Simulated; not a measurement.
# Ti3Ga: the cost of one run

Method: DFT PBE, scalar-relativistic, plane waves, PAW.

16 further runs of the same task are left out: 16 set aside as unsound or not needed.

## Step 1: Starting point

The structure is hexagonal, space group P6_3/mmc (No. 194). The conventional cell has a = 5.702 Å, b = 5.702 Å, c = 4.649 Å, α = 90.00°, β = 90.00°, γ = 120.00°. Ti (site symmetry mm2) has 8 Ti at 2.79 to 2.91 Å and 4 Ga at 2.83 to 2.85 Å as nearest neighbours. Around Ga (site symmetry -6m2) lie 12 Ti at 2.83 to 2.85 Å.

Coordinates:

```
CELL_PARAMETERS angstrom
5.70173 0.00000 0.00000
-2.85087 4.93784 0.00000
0.00000 0.00000 4.64872
ATOMIC_POSITIONS crystal
Ti 0.83001 0.66003 0.25000
Ti 0.16999 0.83001 0.75000
Ti 0.33997 0.16999 0.25000
Ti 0.16999 0.33997 0.75000
Ti 0.83001 0.16999 0.25000
Ti 0.66003 0.83001 0.75000
Ga 0.33333 0.66667 0.25000
Ga 0.66667 0.33333 0.75000
```

It is the result of an earlier relaxation at this level (volume 16.36 Å³/atom; gap on the mesh: none (metal)).

## Step 2: Plan of the line

The energy is mapped over volume and the cell's shape.

First coordinate, volume per atom: 7 values from 13.74 to 18.98 Å³. Second coordinate, c/a of the conventional cell: 7 values from 0.752 to 0.883.

Nothing else is relaxed (fractional coordinates fixed). Energies count from the relaxed crystal. Points are written as (first, second).

## Step 3: The run at (18.98 Å³, 0.752)

input.yaml reads:

```yaml
crystal:
  lattice:
    - [6.1532009409, 0.0, 0.0]
    - [-3.0766004704, 5.3288283294, 0.0]
    - [0.0, 0.0, 4.630283708]
  atoms:
    - { symbol: Ti, position: [0.8300126842, 0.6600253685, 0.25] }
    - { symbol: Ti, position: [0.1699873158, 0.8300126842, 0.75] }
    - { symbol: Ti, position: [0.3399746315, 0.1699873158, 0.25] }
    - { symbol: Ti, position: [0.1699873158, 0.3399746315, 0.75] }
    - { symbol: Ti, position: [0.8300126842, 0.1699873158, 0.25] }
    - { symbol: Ti, position: [0.6600253685, 0.8300126842, 0.75] }
    - { symbol: Ga, position: [0.3333333333, 0.6666666667, 0.25] }
    - { symbol: Ga, position: [0.6666666667, 0.3333333333, 0.75] }
basis:
  ecutwfc: 520.0
kpoints:
  mp_grid: { grid: [9, 9, 10] }
hamiltonian:
  xc: pbe
scf:
  occupations: { method: gaussian, width: 0.15 }
output:
  forces: true
  stress: true
  eigenvalues: true
```

Command:

```bash
> dft run input.yaml --threads 4 --pin off --max-ram 8192MiB --backend cpu --events-out ev --progress --plain --runs-dir out
```

What time and memory should one allow on 4 threads of Arm Neoverse N1, shared host?

About 25 s, with a peak of 1 GiB.
